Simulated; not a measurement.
# Ti6C: what a guessed cell relaxes into, part 3 of 3

Where does this trial cell of Ti6C go when cell and atoms are let free?

DFT PBE, scalar-relativistic, plane waves, PAW. The steps go on from the part before.

## 4. Relaxation on the finer mesh

The end of the coarse run is made exact in the group found at a tolerance of 0.06 Å and reduced to its primitive cell.

File input.yaml:

```yaml
crystal:
  lattice:
    - [5.7691740951, 0.0, 0.0]
    - [0.0, 5.7691740951, 0.0]
    - [0.0, 0.0, 5.7691740951]
  atoms:
    - { symbol: Ti, position: [0.169453675, 0.5, 0.5] }
    - { symbol: Ti, position: [0.5, 0.169453675, 0.5] }
    - { symbol: Ti, position: [0.830546325, 0.5, 0.5] }
    - { symbol: Ti, position: [0.5, 0.830546325, 0.5] }
    - { symbol: Ti, position: [0.5, 0.5, 0.169453675] }
    - { symbol: Ti, position: [0.5, 0.5, 0.830546325] }
    - { symbol: C, position: [0.0, 0.0, 0.0] }
basis:
  ecutwfc: 420
kpoints:
  mp_grid: { grid: [8, 8, 8] }
hamiltonian:
  xc: pbe
scf:
  occupations: { method: gaussian, width: 0.1 }
output:
  forces: true
  stress: true
  eigenvalues: true
relax:
  adjacent_minimum: "off"
  f_tol: 0.01
  max_steps: 80
  cell: { stress_tol: 0.05 }
```

Started as:

```
dft run input.yaml --threads 1 --pin off --max-ram 2048MiB --backend cpu --events-out ev --progress --plain --runs-dir out
```

Standard output:

```text
Warning: RAYON_NUM_THREADS=1 ignored (pool sized by the plan → 1); use --threads N
Engine: dft, aarch64-unknown-linux-gnu
Pseudopotentials: kind: paw
Pseudopotential: Ti, paw, valence charge 12, recommended cutoff 420 eV (normal), Ti.paw
Pseudopotential: C, paw, valence charge 4, recommended cutoff 420 eV (normal), C.paw
Functional definition: PBE
  parameter kappa = 0.804
  parameter beta = 0.06672455060314922
  exchange = pbe_x(kappa = kappa, mu = beta*pi^2/3)
  correlation = pbe_c(beta = beta)
Crystal: 7 atoms, lattice volume = 192.018 Å³
Basis set: ecut = 420 eV, 3743 PW (Γ), exchange–correlation on 80×80×80 points (8 copies of the dense FFT grid, shifted against one another)
Bands: 46, of which v1, the nominal top of the filled ones, is band 38 counted from 1 (37 counted from 0)
Symmetry: 48 space group operations
Space group: Pm-3m (ITA 221), of the structure as read, at distance tolerance 5.8e-5 Å
k-points: 35 of 512
Non-local potential: Ti, projectors of the file, l = 0: 3, l = 1: 2, l = 2: 3, l = 3: 1
Non-local potential: C, projectors of the file, l = 0: 2, l = 1: 2, l = 2: 1
PAW form: soft (Blöchl's): semilocal exchange-correlation on the pseudo side does not see the compensation charge
PAW one-centre angular grid: Ti, 590 points (default); XC on 64 Gauss nodes
PAW one-centre angular grid: C, 110 points (default); XC on 64 Gauss nodes
Initial density: superposition of atomic densities (neutral atoms: chi_scale 0, normalization atom), corrected by the library's trained network
Initial wavefunctions: pseudopotential atomic-orbital guess
Functional: x = pbe(κ = 0.804, μ = 0.2195149727645171), c = pbe(β = 0.06672455060314922)
SCF iter   1: F=—  HF=-15229.341129 eV  |F-HF|=—  |Δ(HF+E_count)|=         —  Δρ=7.79e-2  dr2=3.89e1  ethr=1.77e-3  ⟨swp⟩=7.4  Hψ=6002  notcnv=0
preconditioner: auto → LDOS  [metal: Δε(μ)=0.002 eV  Ē_g=2.303 eV  σ=0.100 eV  W_gap=0.01  n_scr=32 (ndim 8)  ℏωp=14.2 eV  f_vac=0.049  D(μ)=19.27/eV (n_scr^D=250)  β→1.0]
SCF iter   2: F=—  HF=-15227.535711 eV  |F-HF|=—  |Δ(HF+E_count)|=    1.81e0  Δρ=2.67e-2  dr2=3.10e0  ethr=1.77e-3  ⟨swp⟩=3.3  Hψ=3869  notcnv=0  defer=19
SCF iter   3: F=—  HF=-15227.571693 eV  |F-HF|=—  |Δ(HF+E_count)|=   3.60e-2  Δρ=1.37e-2  dr2=6.09e-1  ethr=1.77e-3  ⟨swp⟩=3.2  Hψ=3336  notcnv=0  defer=13
SCF iter   4: F=—  HF=-15227.424118 eV  |F-HF|=—  |Δ(HF+E_count)|=   1.48e-1  Δρ=2.61e-3  dr2=1.57e-2  ethr=8.01e-4  ⟨swp⟩=2.3  Hψ=2923  notcnv=0  defer=8
SCF iter   5: F=—  HF=-15227.429323 eV  |F-HF|=—  |Δ(HF+E_count)|=   5.21e-3  Δρ=1.14e-3  dr2=1.86e-3  ethr=2.07e-5  ⟨swp⟩=2.3  Hψ=2972  notcnv=0  defer=8
SCF iter   6: F=—  HF=-15227.429708 eV  |F-HF|=—  |Δ(HF+E_count)|=   3.85e-4  Δρ=2.03e-4  dr2=8.30e-5  ethr=2.45e-6  ⟨swp⟩=2.8  Hψ=3352  notcnv=0  defer=8
SCF iter   7: F=—  HF=-15227.428795 eV  |F-HF|=—  |Δ(HF+E_count)|=   9.13e-4  Δρ=6.72e-5  dr2=4.34e-6  ethr=1.09e-7  ⟨swp⟩=2.0  Hψ=2743  notcnv=0  defer=8
SCF iter   8: F=—  HF=-15227.428799 eV  |F-HF|=—  |Δ(HF+E_count)|=   4.20e-6  Δρ=2.22e-5  dr2=7.18e-7  ethr=5.71e-9  ⟨swp⟩=2.9  Hψ=3089  notcnv=0  defer=8
SCF iter   9: F=-15227.428799 eV  HF=-15227.428799 eV  |F-HF|=1.50e-8  |Δ(HF+E_count)|=   2.82e-7  Δρ=5.52e-6  dr2=2.47e-8  ethr=1.32e-10  ⟨swp⟩=5.7  Hψ=7205  notcnv=0
SCF 1 converged in 9 iterations: F = -15227.428799 eV  dr2 = 2.47e-8
relax step   1: F+E_penalty+E_count = -15227.42879938 eV  Δ(F+E_penalty+E_count) = +0.000e0 eV  max|allowed force component| = 3.830e-2 eV/Å  Δτ_max = 0.0000 Å  P = +0.313 GPa  Ω = 192.018 Å³  (9 SCF iters, dr2 threshold 1.00e-7 eV, accepted)
Crystal: 7 atoms, lattice volume = 193.137 Å³
Basis set: ecut = 420 eV, 3791 PW (Γ), exchange–correlation on 80×80×80 points (8 copies of the dense FFT grid, shifted against one another)
Initial density: handed on by an earlier stage of this run
Initial wavefunctions: those handed on with the density
iter 1 solved again at ethr=5.26e-5 eV; its pass at ethr=3.10e-3 eV (dr2=4.00e-2 eV) is discarded
SCF iter   1: F=—  HF=-15227.432971 eV  |F-HF|=—  |Δ(HF+E_count)|=         —  Δρ=2.39e-3  dr2=3.92e-2  ethr=5.26e-5  ⟨swp⟩=1.0  Hψ=5883  notcnv=0
preconditioner: auto → LDOS  [metal: Δε(μ)=0.003 eV  Ē_g=2.211 eV  σ=0.100 eV  W_gap=0.01  n_scr=32 (ndim 8)  ℏωp=14.1 eV  f_vac=0.026  D(μ)=12.10/eV (n_scr^D=122)  β→1.0]
SCF iter   2: F=—  HF=-15227.430946 eV  |F-HF|=—  |Δ(HF+E_count)|=   2.03e-3  Δρ=9.65e-4  dr2=4.88e-3  ethr=5.16e-5  ⟨swp⟩=2.0  Hψ=1755  notcnv=0
SCF iter   3: F=—  HF=-15227.430785 eV  |F-HF|=—  |Δ(HF+E_count)|=   1.61e-4  Δρ=1.17e-4  dr2=5.26e-5  ethr=6.43e-6  ⟨swp⟩=2.0  Hψ=1714  notcnv=0
SCF iter   4: F=—  HF=-15227.429869 eV  |F-HF|=—  |Δ(HF+E_count)|=   9.16e-4  Δρ=5.67e-5  dr2=7.31e-6  ethr=6.92e-8  ⟨swp⟩=2.1  Hψ=2754  notcnv=0
SCF iter   5: F=—  HF=-15227.429868 eV  |F-HF|=—  |Δ(HF+E_count)|=   7.32e-7  Δρ=1.68e-5  dr2=3.74e-7  ethr=9.62e-9  ⟨swp⟩=2.9  Hψ=3330  notcnv=0
SCF iter   6: F=-15227.429868 eV  HF=-15227.429868 eV  |F-HF|=8.08e-9  |Δ(HF+E_count)|=   1.27e-7  Δρ=4.96e-6  dr2=3.40e-8  ethr=3.23e-10  ⟨swp⟩=6.7  Hψ=6197  notcnv=0
SCF 2 converged in 6 iterations: F = -15227.429868 eV  dr2 = 3.40e-8
relax step   2: F+E_penalty+E_count = -15227.42986808 eV  Δ(F+E_penalty+E_count) = -1.069e-3 eV  max|allowed force component| = 3.674e-2 eV/Å  Δτ_max = 0.0004 Å  P = +0.099 GPa  Ω = 193.137 Å³  energy of the carried Pulay correction = -2.814e-4 eV  (6 SCF iters, dr2 threshold 2.45e-7 eV, accepted)
Crystal: 7 atoms, lattice volume = 193.588 Å³
iter 1 solved again at ethr=1.22e-5 eV; its pass at ethr=3.10e-3 eV (dr2=9.26e-3 eV) is discarded
SCF iter   1: F=—  HF=-15227.431617 eV  |F-HF|=—  |Δ(HF+E_count)|=         —  Δρ=1.27e-3  dr2=9.11e-3  ethr=1.22e-5  ⟨swp⟩=1.0  Hψ=5804  notcnv=0
preconditioner: auto → LDOS  [metal: Δε(μ)=0.004 eV  Ē_g=2.206 eV  σ=0.100 eV  W_gap=0.03  n_scr=32 (ndim 8)  ℏωp=14.1 eV  f_vac=0.026  D(μ)=12.24/eV (n_scr^D=122)  β→1.0]
SCF iter   2: F=—  HF=-15227.431033 eV  |F-HF|=—  |Δ(HF+E_count)|=   5.85e-4  Δρ=6.62e-4  dr2=1.50e-3  ethr=1.20e-5  ⟨swp⟩=2.0  Hψ=1845  notcnv=0
SCF iter   3: F=—  HF=-15227.430996 eV  |F-HF|=—  |Δ(HF+E_count)|=   3.64e-5  Δρ=1.14e-4  dr2=3.94e-5  ethr=1.98e-6  ⟨swp⟩=2.0  Hψ=1942  notcnv=0
SCF iter   4: F=—  HF=-15227.430070 eV  |F-HF|=—  |Δ(HF+E_count)|=   9.27e-4  Δρ=4.62e-5  dr2=3.63e-6  ethr=5.19e-8  ⟨swp⟩=2.1  Hψ=2747  notcnv=0
SCF iter   5: F=—  HF=-15227.430070 eV  |F-HF|=—  |Δ(HF+E_count)|=   8.43e-7  Δρ=8.77e-6  dr2=1.45e-7  ethr=4.78e-9  ⟨swp⟩=2.0  Hψ=2402  notcnv=0
SCF iter   6: F=-15227.430070 eV  HF=-15227.430070 eV  |F-HF|=1.14e-8  |Δ(HF+E_count)|=   7.71e-8  Δρ=2.97e-6  dr2=2.27e-8  ethr=1.11e-10  ⟨swp⟩=5.6  Hψ=5656  notcnv=0
SCF 3 converged in 6 iterations: F = -15227.430070 eV  dr2 = 2.27e-8
relax step   3: F+E_penalty+E_count = -15227.43007046 eV  Δ(F+E_penalty+E_count) = -2.024e-4 eV  max|allowed force component| = 2.537e-2 eV/Å  Δτ_max = 0.0009 Å  P = +0.010 GPa  Ω = 193.588 Å³  energy of the carried Pulay correction = -3.944e-4 eV  (6 SCF iters, dr2 threshold 8.44e-8 eV, accepted)
Crystal: 7 atoms, lattice volume = 193.489 Å³
iter 1 solved again at ethr=2.35e-5 eV; its pass at ethr=3.10e-3 eV (dr2=1.79e-2 eV) is discarded
SCF iter   1: F=—  HF=-15227.435353 eV  |F-HF|=—  |Δ(HF+E_count)|=         —  Δρ=2.68e-3  dr2=1.92e-2  ethr=2.35e-5  ⟨swp⟩=1.2  Hψ=5800  notcnv=0
preconditioner: auto → LDOS  [metal: Δε(μ)=0.006 eV  Ē_g=2.200 eV  σ=0.100 eV  W_gap=0.03  n_scr=32 (ndim 8)  ℏωp=14.1 eV  f_vac=0.026  D(μ)=12.54/eV (n_scr^D=122)  β→1.0]
SCF iter   2: F=—  HF=-15227.430749 eV  |F-HF|=—  |Δ(HF+E_count)|=   4.60e-3  Δρ=1.97e-3  dr2=7.00e-3  ethr=2.35e-5  ⟨swp⟩=3.0  Hψ=3436  notcnv=0
SCF iter   3: F=—  HF=-15227.430902 eV  |F-HF|=—  |Δ(HF+E_count)|=   1.53e-4  Δρ=4.30e-4  dr2=4.07e-4  ethr=9.21e-6  ⟨swp⟩=2.6  Hψ=2858  notcnv=0
SCF iter   4: F=—  HF=-15227.430917 eV  |F-HF|=—  |Δ(HF+E_count)|=   1.50e-5  Δρ=1.60e-4  dr2=2.29e-5  ethr=5.36e-7  ⟨swp⟩=2.0  Hψ=2362  notcnv=0
SCF iter   5: F=—  HF=-15227.430030 eV  |F-HF|=—  |Δ(HF+E_count)|=   8.87e-4  Δρ=3.81e-5  dr2=1.72e-6  ethr=3.02e-8  ⟨swp⟩=2.0  Hψ=2741  notcnv=0
SCF iter   6: F=—  HF=-15227.430031 eV  |F-HF|=—  |Δ(HF+E_count)|=   7.31e-8  Δρ=1.17e-5  dr2=1.94e-7  ethr=2.26e-9  ⟨swp⟩=2.0  Hψ=2753  notcnv=0
SCF iter   7: F=-15227.430031 eV  HF=-15227.430031 eV  |F-HF|=2.15e-8  |Δ(HF+E_count)|=   1.01e-7  Δρ=3.97e-6  dr2=1.14e-8  ethr=5.29e-11  ⟨swp⟩=6.0  Hψ=5930  notcnv=0
SCF 4 converged in 7 iterations: F = -15227.430031 eV  dr2 = 1.14e-8
relax step   4: F+E_penalty+E_count = -15227.43003068 eV  Δ(F+E_penalty+E_count) = +3.979e-5 eV  max|allowed force component| = 2.748e-2 eV/Å  Δτ_max = 0.0054 Å  P = +0.021 GPa  Ω = 193.489 Å³  energy of the carried Pulay correction = -3.696e-4 eV  (7 SCF iters, dr2 threshold 4.02e-8 eV, rejected (line search))
Crystal: 7 atoms, lattice volume = 193.590 Å³
iter 1 solved again at ethr=6.08e-6 eV; its pass at ethr=3.10e-3 eV (dr2=4.62e-3 eV) is discarded
SCF iter   1: F=—  HF=-15227.432371 eV  |F-HF|=—  |Δ(HF+E_count)|=         —  Δρ=1.39e-3  dr2=5.00e-3  ethr=6.08e-6  ⟨swp⟩=1.2  Hψ=5805  notcnv=0
preconditioner: auto → LDOS  [metal: Δε(μ)=0.003 eV  Ē_g=2.200 eV  σ=0.100 eV  W_gap=0.02  n_scr=32 (ndim 8)  ℏωp=14.1 eV  f_vac=0.026  D(μ)=12.21/eV (n_scr^D=122)  β→1.0]
SCF iter   2: F=—  HF=-15227.431191 eV  |F-HF|=—  |Δ(HF+E_count)|=   1.18e-3  Δρ=1.04e-3  dr2=2.00e-3  ethr=6.08e-6  ⟨swp⟩=3.0  Hψ=3445  notcnv=0
SCF iter   3: F=—  HF=-15227.431158 eV  |F-HF|=—  |Δ(HF+E_count)|=   3.37e-5  Δρ=2.23e-4  dr2=1.12e-4  ethr=2.63e-6  ⟨swp⟩=2.9  Hψ=3119  notcnv=0
SCF iter   4: F=—  HF=-15227.431158 eV  |F-HF|=—  |Δ(HF+E_count)|=   6.28e-7  Δρ=8.50e-5  dr2=6.74e-6  ethr=1.47e-7  ⟨swp⟩=2.0  Hψ=2317  notcnv=0
SCF iter   5: F=—  HF=-15227.430257 eV  |F-HF|=—  |Δ(HF+E_count)|=   9.02e-4  Δρ=2.90e-5  dr2=6.12e-7  ethr=8.86e-9  ⟨swp⟩=2.0  Hψ=2968  notcnv=0
SCF iter   6: F=—  HF=-15227.430257 eV  |F-HF|=—  |Δ(HF+E_count)|=   3.08e-7  Δρ=7.79e-6  dr2=8.67e-8  ethr=8.06e-10  ⟨swp⟩=2.0  Hψ=2746  notcnv=0
SCF iter   7: F=—  HF=-15227.430257 eV  |F-HF|=—  |Δ(HF+E_count)|=   2.09e-8  Δρ=2.31e-6  dr2=9.30e-9  ethr=1.14e-10  ⟨swp⟩=2.1  Hψ=2419  notcnv=0
SCF iter   8: F=—  HF=-15227.430257 eV  |F-HF|=—  |Δ(HF+E_count)|=   2.82e-9  Δρ=6.41e-7  dr2=4.95e-10  ethr=1.22e-11  ⟨swp⟩=2.0  Hψ=2358  notcnv=0
SCF iter   9: F=-15227.430257 eV  HF=-15227.430257 eV  |F-HF|=2.36e-11  |Δ(HF+E_count)|=  3.29e-10  Δρ=1.55e-7  dr2=1.75e-11  ethr=1.00e-12  ⟨swp⟩=5.1  Hψ=5492  notcnv=0
the search or the solves at the SCF's close seem to have found levels that the self-consistency loop had missed (the run counts 1). By its estimate they hold under 1e-12 electrons; where the run keeps them, the occupations were computed again with them
SCF 5 converged in 9 iterations: F = -15227.430257 eV  dr2 = 1.75e-11
relax step   5: F+E_penalty+E_count = -15227.43025685 eV  Δ(F+E_penalty+E_count) = -1.864e-4 eV  max|allowed force component| = 3.129e-4 eV/Å  Δτ_max = 0.0025 Å  P = +0.003 GPa  Ω = 193.590 Å³  energy of the carried Pulay correction = -3.948e-4 eV  (9 SCF iters, accepted)
Initial wavefunctions: pseudopotential atomic-orbital guess (no wavefunctions were taken with the density)
iter 1 solved again at ethr=9.11e-7 eV; its pass at ethr=3.10e-3 eV (dr2=6.92e-4 eV) is discarded
SCF iter   1: F=—  HF=-15227.431275 eV  |F-HF|=—  |Δ(HF+E_count)|=         —  Δρ=8.14e-5  dr2=7.87e-7  ethr=9.11e-7  ⟨swp⟩=3.8  Hψ=10305  notcnv=0
eigensolver tolerance schedule: the retry pair's looser diagonalisation over-reported the residual by 879.27 of it (diagonalisation noise at 0.35 of the residual, at the tolerance the schedule requests for it); recorded, not acted on — ethr = c·dr2/N_el stays at c = 1.0e-1
preconditioner: auto → LDOS  [metal: Δε(μ)=0.004 eV  Ē_g=2.202 eV  σ=0.100 eV  W_gap=0.02  n_scr=32 (ndim 8)  ℏωp=14.1 eV  f_vac=0.026  D(μ)=12.28/eV (n_scr^D=122)  β→1.0]
SCF iter   2: F=—  HF=-15227.430647 eV  |F-HF|=—  |Δ(HF+E_count)|=   6.28e-4  Δρ=1.72e-5  dr2=5.32e-7  ethr=1.03e-9  ⟨swp⟩=3.2  Hψ=3469  notcnv=0
SCF iter   3: F=—  HF=-15227.430646 eV  |F-HF|=—  |Δ(HF+E_count)|=   7.80e-7  Δρ=7.06e-6  dr2=1.76e-8  ethr=7.01e-10  ⟨swp⟩=2.1  Hψ=2173  notcnv=0
SCF iter   4: F=—  HF=-15227.430647 eV  |F-HF|=—  |Δ(HF+E_count)|=   7.25e-7  Δρ=2.34e-6  dr2=4.76e-9  ethr=2.32e-11  ⟨swp⟩=2.8  Hψ=2972  notcnv=0
SCF iter   5: F=—  HF=-15227.430647 eV  |F-HF|=—  |Δ(HF+E_count)|=   1.63e-8  Δρ=5.57e-7  dr2=2.40e-10  ethr=6.26e-12  ⟨swp⟩=2.2  Hψ=2403  notcnv=0
SCF iter   6: F=-15227.430647 eV  HF=-15227.430647 eV  |F-HF|=2.91e-11  |Δ(HF+E_count)|=  9.28e-11  Δρ=1.64e-7  dr2=5.87e-11  ethr=1.00e-12  ⟨swp⟩=5.2  Hψ=5969  notcnv=0
SCF 6 converged in 6 iterations: F = -15227.430647 eV  dr2 = 5.87e-11
relax step   6: F+E_penalty+E_count = -15227.43064704 eV  Δ(F+E_penalty+E_count) = -3.902e-4 eV  max|allowed force component| = 3.504e-4 eV/Å  Δτ_max = 0.0000 Å  P = +0.004 GPa  Ω = 193.590 Å³  stress off target by 3.76e-3 GPa  SCF on the basis re-selected at this cell (its energy is not comparable with the rows above)  (6 SCF iters)
basis re-selected at this cell: Δ(F+E_penalty+E_count) = -3.902e-4 eV, ΔP = +0.000 GPa vs the last step (what re-selecting the basis moved, of the pressure what is left beyond the Pulay correction that the steps carried, after the strain that the cell walked since its last selection, with what the two solves' SCF thresholds leave and, on support functions, any second-order correction that the steps lacked; it is no measure of the basis error at this ecutwfc). This SCF's stress stands 3.76e-3 GPa from its target on what of the cell is left free (relax.cell.stress_tol is 5.00e-2 GPa) and its largest allowed force component is 3.50e-4 eV/Å (relax.f_tol is 1.00e-2 eV/Å): within both
SCF converged after 6 iterations
Free energy (F): -15227.430647 eV
Harris-Foulkes:  -15227.430647 eV  (|F-HF|=2.91e-11)
Internal energy: -15227.369232 eV  (E = F + TS)
E sigma→0 (E₀):  -15227.399940 eV
Entropy (-TS):   -0.061415 eV (-8.774 meV/atom)
Fermi energy:    5.581559 eV
--- Per-component energies (eV) ---
  E_band       = -1474.337964
  E_kinetic    = 1730.009711
  E_local      = -9893.279080  (includes V_loc(G=0)·N_el)
  E_nonlocal   = 106.047736
  E_hartree    = 4208.683236
  E_xc         = -620.874089
  E_vxc        = -775.114837  (∫ρ·V_xc dr)
  E_paw        = -6401.337818  (= ΣΔE_a)
  E_vpaw       = -1059.368596  (= ΣTr[D̂ρ^β])
  E_aug_tail   = 0.000771  (compensation charges beyond the density's cutoff)
  E_ewald      = -4356.619698
  E_smearing   = -0.061415  (= −TS)
  E_closure    = -0.000000  (closes the sum)
  Σ components = -15227.430647   (vs F -15227.430647, Δ=0.00e0)
--- Forces (eV/Å), atoms counted from 1 ---
  atom   1  Ti    -0.00035036    -0.00000000    -0.00000000
  atom   2  Ti    -0.00000000    -0.00035036    -0.00000000
  atom   3  Ti     0.00035036     0.00000000     0.00000000
  atom   4  Ti     0.00000000     0.00035036     0.00000000
  atom   5  Ti     0.00000000    -0.00000000    -0.00035036
  atom   6  Ti    -0.00000000     0.00000000     0.00035036
  atom   7  C      0.00000000    -0.00000000    -0.00000000
  max |Σ_I F_I| component: 1.64e-17 eV/Å
--- Stress (GPa, compression-positive) ---
        0.003763       0.000000       0.000000
        0.000000       0.003763       0.000000
        0.000000       0.000000       0.003763
  P = ⅓ Tr σ = 0.0038 GPa (0.038 kbar)
--- Band table (eV; the first three rows and the last of 35) ---
  k-point 0: bands = ["-51.2807", "-51.1538", "-51.1538", "-50.2629", "-50.2629", "-50.2629", "-29.0548", "-28.5122", "-28.5122", "-27.4221", "-27.4221", "-27.4221", "-27.3219", "-27.3219", "-27.3219", "-26.9974", "-26.9974", "-26.9974", "-26.6109", "-26.6109", "-26.6109", "-25.3836", "-25.3836", "-25.3836", "-2.6586", "1.6721", "3.0518", "3.9269", "3.9269", "3.9269", "4.6521", "4.6521", "5.1666", "5.1666", "5.1666", "5.1895", "5.1895", "5.1895", "5.4532", "5.4532", "5.4532", "5.9593", "6.5425", "6.5425", "7.2113", "7.2113"]
  k-point 1: bands = ["-51.2768", "-51.1582", "-51.1538", "-50.2629", "-50.2629", "-50.2623", "-29.0393", "-28.5349", "-28.5122", "-27.4216", "-27.4216", "-27.4135", "-27.3312", "-27.3312", "-27.3219", "-26.9974", "-26.9775", "-26.9775", "-26.6228", "-26.6228", "-26.6109", "-25.3855", "-25.3827", "-25.3827", "-2.6548", "1.7278", "3.0880", "3.8888", "3.9570", "3.9570", "4.5506", "4.7169", "5.0241", "5.0241", "5.1590", "5.1705", "5.1705", "5.2909", "5.4297", "5.6151", "5.6151", "5.9817", "6.4307", "6.5332", "7.0447", "7.1067"]
  k-point 2: bands = ["-51.2660", "-51.1704", "-51.1538", "-50.2629", "-50.2629", "-50.2610", "-28.9956", "-28.5956", "-28.5122", "-27.4203", "-27.4203", "-27.3934", "-27.3514", "-27.3514", "-27.3219", "-26.9974", "-26.9268", "-26.9268", "-26.6569", "-26.6569", "-26.6109", "-25.3901", "-25.3805", "-25.3805", "-2.6456", "1.8757", "3.1815", "3.7667", "4.0449", "4.0449", "4.4268", "4.8010", "4.8010", "4.9068", "5.1351", "5.1351", "5.1412", "5.3799", "5.4017", "5.8828", "5.8828", "6.0286", "6.1993", "6.4528", "6.7206", "6.7486"]
  k-point 34: bands = ["-51.1957", "-51.1957", "-51.1957", "-50.3632", "-50.2134", "-50.2134", "-28.7101", "-28.7101", "-28.7101", "-27.5413", "-27.5413", "-27.5413", "-27.1786", "-27.1786", "-27.1786", "-26.8215", "-26.8215", "-26.8215", "-26.7633", "-26.7633", "-26.7633", "-25.8557", "-25.1991", "-25.1991", "-2.6090", "3.7609", "3.7609", "3.7609", "3.8253", "4.4039", "4.4039", "4.4039", "4.6000", "4.9245", "4.9245", "4.9245", "5.4051", "5.4051", "5.4051", "5.8324", "5.8324", "5.8324", "6.0047", "6.0047", "6.0047", "6.1753"]
--- Relaxed structure (5 steps of the walk, 4 accepted, 1 SCFs on fresh bases) ---
  F+E_penalty+E_count = -15227.43064704 eV   max|allowed force component| = 3.504e-4 eV/Å   (the final SCF, on the basis selected at the relaxed cell)
  cell:  # Å, volume = 193.5897 Å³
    - [5.784876137637162, -3.203613937441007e-35, -1.4450743886108655e-34]
    - [-9.623380418731794e-35, 5.784876137637162, 4.81482486096809e-35]
    - [-8.030977404817867e-35, 4.81482486096809e-35, 5.784876137637162]
  atoms:
    - { symbol: Ti, position: [0.16997323329254246, 0.5, 0.5] }
    - { symbol: Ti, position: [0.5, 0.16997323329254246, 0.5] }
    - { symbol: Ti, position: [0.8300267667074576, 0.5, 0.5] }
    - { symbol: Ti, position: [0.5, 0.8300267667074576, 0.5] }
    - { symbol: Ti, position: [0.5, 0.5, 0.16997323329254246] }
    - { symbol: Ti, position: [0.5, 0.5, 0.8300267667074576] }
    - { symbol: C, position: [1.3423587335693058e-20, 5.369434934277228e-21, 8.054152401415853e-21] }
```

Run time: 2.3 min. Hardware: 1 thread of Arm Neoverse V1, shared host; peak memory 0.54 GiB.

Relaxation path:

| step | E - E(step 1) (eV/cell) | largest force component (eV/Å) | pressure (GPa) | volume (Å³) |
| --- | --- | --- | --- | --- |
| 1 | 0.0000 | 0.0383 | 0.31 | 192.02 |
| 2 | -0.0011 | 0.0367 | 0.10 | 193.14 |
| 3 | -0.0013 | 0.0254 | 0.01 | 193.59 |
| 4 | -0.0012 | 0.0275 | 0.02 | 193.49 |
| 5 | -0.0015 | 0.0003 | 0.00 | 193.59 |
| 6 | -0.0018 | 0.0003 | 0.00 | 193.59 |

Step 1 is the start. Step 6 repeats the geometry before it on a plane-wave basis chosen anew for that cell, so its energy need not be comparable with the rows above. Step 4 was tried and not accepted.

|  | before | after | change |
| --- | --- | --- | --- |
| a (Å) | 5.769 | 5.785 | +0.3 % |
| b (Å) | 5.769 | 5.785 | +0.3 % |
| c (Å) | 5.769 | 5.785 | +0.3 % |
| volume (Å³/atom) | 27.43 | 27.66 | +0.8 % |
| shortest distance (Å) | 1.955 | 1.967 | +0.6 % |
| space group (0.01 Å) | Pm-3m | Pm-3m | same |

Forces and stress were held to the start's 48 operations: a distortion of lower symmetry was not tested.

## 5. Results

What follows sums up all 3 parts. Changes of volume or cell count from the first structure of part 1.

| quantity | value |
| --- | --- |
| symmetry at the end (tolerance 0.05 Å) | space group Pm-3m (No. 221) |
| conventional cell | a = 5.785 Å, b = 5.785 Å, c = 5.785 Å, α = 90.00°, β = 90.00°, γ = 90.00° |
| volume | 27.66 Å³/atom |
| energy over the elements | +3.08 eV/atom |
| gap on the mesh | none (metal) |

What this shows: The space group Pm-3m (No. 221) is kept, and the volume per atom grows by 92.9 % from the first guess. The formation energy is positive, so the separate elements lie lower. No finished test with a distortion of lower symmetry is shown, so the end may be a saddle point.
